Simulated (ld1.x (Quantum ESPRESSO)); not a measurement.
# A TM potential for Re, from input to tests

Aim: build the potential from the settings below, then test how well it stands in for the atom: other configurations, scattering, ghost states and the plane-wave cutoff that it needs.

Program: ld1.x (Quantum ESPRESSO) 7.5. Reference atom: LDA (PW92), scalar-relativistic, spherical and spin-unpolarised. All values are calculated.

## (1) The design

The settings as typed:

- element: rhenium (Re, Z = 75)
- type: norm-conserving Troullier–Martins (Kleinman–Bylander form)
- frozen core: [Xe] 4f14
- valence charge: 7
- reference configuration: 5d5 6s1 6p0 (charge +1)
- partial waves: 6s (bound): rc 2.05 bohr; 6p (bound, empty): rc 2.40 bohr; 5d (bound): rc 1.55 bohr
- local potential: all-electron potential smoothed inside 1.20 bohr (lloc = -1)
- core correction: not asked for

## (2) Generation

Input file Re.in:

```
 &input
   title='Re', zed=75., rel=1, dft='PW', iswitch=3,
   config='[Xe] 4f14 5d5 6s1 6p0',
   nld=3, rlderiv=2.60, eminld=-3.0, emaxld=5.0, deld=0.02
 /
 &inputp
   pseudotype=2, tm=.true., lloc=-1, rcloc=1.20,
   nlcc=.false.,
   file_pseudopw='Re.UPF', file_wfcaegen='ae.wfc', file_wfcncgen='nc.wfc', file_beta='beta', file_chi='chi'
 /
3
6S  1  0   1.00   0.00  2.05  2.05  0.0
6P  2  1   0.00   0.00  2.40  2.40  0.0
5D  3  2   5.00   0.00  1.55  1.55  0.0
 &test
   configts(1)='5d5 6s1 6p0'
 /
```

The run is started by

```bash
$ ld1.x < Re.in > Re.out
```

What the program wrote to Re.out (without the banner and most projector matrices):

```text
     Program LD1 v.7.5
     --------------------------- All-electron run ----------------------------

     Re
     scalar relativistic calculation

     atomic number is 75.00
     dft =PW   lsd =0 sic =0 latt =0  beta=0.20 tr2=1.0E-14
     Exchange-correlation= PW
                           (   1   4   0   0   0   0   0)
     mesh =1275 r(mesh) = 100.23444 a.u. xmin = -7.00 dx = 0.01250
     1 Ry =  13.60569312 eV, c = 137.03599908

     n l     nl                  e(Ry)          e(Ha)          e(eV)
     1 0     1S 1( 2.00)     -5263.6588     -2631.8294    -71615.7261
     2 0     2S 1( 2.00)      -913.1815      -456.5908    -12424.4673
     2 1     2P 1( 6.00)      -797.2578      -398.6289    -10847.2447
     3 0     3S 1( 2.00)      -211.8264      -105.9132     -2882.0455
     3 1     3P 1( 6.00)      -177.6517       -88.8259     -2417.0745
     4 0     4S 1( 2.00)       -44.6117       -22.3059      -606.9733
     4 1     4P 1( 6.00)       -33.3982       -16.6991      -454.4057
     3 2     3D 1(10.00)      -138.8548       -69.4274     -1889.2162
     5 0     5S 1( 2.00)        -6.8614        -3.4307       -93.3546
     5 1     5P 1( 6.00)        -4.0478        -2.0239       -55.0726
     4 2     4D 1(10.00)       -19.3314        -9.6657      -263.0170
     4 3     4F 1(14.00)        -3.7070        -1.8535       -50.4363
     5 2     5D 1( 5.00)        -0.9707        -0.4854       -13.2073
     6 0     6S 1( 1.00)        -0.9550        -0.4775       -12.9939
     6 1     6P 1( 0.00)        -0.5263        -0.2632        -7.1610

     final scf error:  9.5E-15 reached in  30 iterations

     Etot =  -33364.503888 Ry,  -16682.251944 Ha, -453947.201106 eV

     Ekin =   36868.755768 Ry,   18434.377884 Ha,  501624.976801 eV
     Encl =  -82572.582457 Ry,  -41286.291229 Ha,-1123457.217284 eV
     Eh   =   12980.437243 Ry,    6490.218621 Ha,  176607.845730 eV
     Exc  =    -641.114442 Ry,    -320.557221 Ha,   -8722.806354 eV

     normalization and overlap integrals

     s(1S/1S) =  1.000000  <r> =   0.0180  <r2> =    0.0004  r(max) =   0.0112
     s(2S/2S) =  1.000000  <r> =   0.0763  <r2> =    0.0069  r(max) =   0.0644
     s(2P/2P) =  1.000000  <r> =   0.0684  <r2> =    0.0057  r(max) =   0.0527
     s(3S/3S) =  1.000000  <r> =   0.1976  <r2> =    0.0446  r(max) =   0.1818
     s(3P/3P) =  1.000000  <r> =   0.1980  <r2> =    0.0455  r(max) =   0.1795
     s(4S/4S) =  1.000000  <r> =   0.4408  <r2> =    0.2194  r(max) =   0.4148
     s(4P/4P) =  1.000000  <r> =   0.4689  <r2> =    0.2501  r(max) =   0.4306
     s(3D/3D) =  1.000000  <r> =   0.1793  <r2> =    0.0377  r(max) =   0.1470
     s(5S/5S) =  1.000000  <r> =   1.0349  <r2> =    1.2036  r(max) =   0.9347
     s(5P/5P) =  1.000000  <r> =   1.2073  <r2> =    1.6528  r(max) =   1.0592
     s(4D/4D) =  1.000000  <r> =   0.5002  <r2> =    0.2899  r(max) =   0.4415
     s(4F/4F) =  1.000000  <r> =   0.5805  <r2> =    0.4193  r(max) =   0.4148
     s(5D/5D) =  1.000000  <r> =   1.8519  <r2> =    4.0825  r(max) =   1.4120
     s(6S/6S) =  1.000000  <r> =   2.8461  <r2> =    9.1328  r(max) =   2.4781
     s(6P/6P) =  1.000000  <r> =   3.7471  <r2> =   15.9071  r(max) =   3.2220

     ------------------------ End of All-electron run ------------------------

     --------------------- Generating NC pseudopotential ---------------------

      Generating local potential from pseudized AE potential:
      Matching radius rcloc =   1.2000

      Local pseudo, rcloc= 1.200 Estimated cut-off energy=    17.14 Ry

      Wfc   6S  rcut= 2.029  Using Troullier-Martins method

      Wfc   6P  rcut= 2.417  Using Troullier-Martins method

      Wfc   5D  rcut= 1.541  Using Troullier-Martins method

     ------------------- End of pseudopotential generation -------------------

     [... the all-electron block is printed once more ...]


     Computing logarithmic derivative in   2.58903
     Computing logarithmic derivative in   2.58903
     Computing the partial wave expansion
     R is outside the sphere for l=    0 j= 0.00
     R is outside the sphere for l=    1 j= 0.00
     R is outside the sphere for l=    2 j= 0.00

     ---------------------- Testing the pseudopotential ----------------------

     Re
     scalar relativistic calculation

     atomic number is 75.00   valence charge is  7.00
     dft =PW   lsd =0 sic =0 latt =0  beta=0.20 tr2=1.0E-14
     mesh =1275 r(mesh) = 100.23444 xmin = -7.00 dx = 0.01250

     n l     nl             e AE (Ry)        e PS (Ry)    De AE-PS (Ry)
     3 2     5D   1( 5.00)       -0.97072       -0.97071       -0.00001
     1 0     6S   1( 1.00)       -0.95503       -0.95503       -0.00000
     2 1     6P   1( 0.00)       -0.52633       -0.52632       -0.00000

     eps = 8.0E-19  iter =  6

     Etot =  -33364.503888 Ry,  -16682.251944 Ha, -453947.201106 eV
     Etotps =   -20.805336 Ry,     -10.402668 Ha,    -283.071020 eV

     Ekin =      18.702771 Ry,       9.351385 Ha,     254.464160 eV
     Encl =     -56.218635 Ry,     -28.109317 Ha,    -764.893494 eV
     Ehrt =      16.204165 Ry,       8.102083 Ha,     220.468897 eV
     Ecxc =      -3.946405 Ry,      -1.973202 Ha,     -53.693569 eV
     Epseu=       4.452767 Ry,       2.226384 Ha,      60.582986 eV

     ---------------------- End of pseudopotential test ----------------------
```

Wall time 2.2 s (1 thread of Neoverse-V1, shared host). (Generation and the later configuration tests together.)

Partial waves on a coarse radial grid (AE all-electron, PS pseudo):

```csv
r (bohr),5d AE,5d PS
0.120,0.2354,0.0026
0.240,-0.1169,0.0201
0.360,-0.3541,0.0638
0.480,-0.2688,0.1388
0.600,-0.0354,0.2426
0.720,0.2154,0.3651
0.840,0.4273,0.4913
0.960,0.5851,0.6057
1.080,0.6915,0.6956
1.200,0.7553,0.7555
1.320,0.7860,0.7860
1.440,0.7925,0.7925
1.560,0.7816,0.7816
1.680,0.7587,0.7587
1.800,0.7279,0.7279
1.920,0.6922,0.6922
2.040,0.6537,0.6537
2.160,0.6141,0.6141
2.280,0.5742,0.5742
2.400,0.5350,0.5350
2.520,0.4970,0.4970
2.640,0.4604,0.4604
2.760,0.4256,0.4256
2.880,0.3926,0.3926
3.000,0.3616,0.3616
3.120,0.3324,0.3324
```

(Continued in part 2 of 2.)
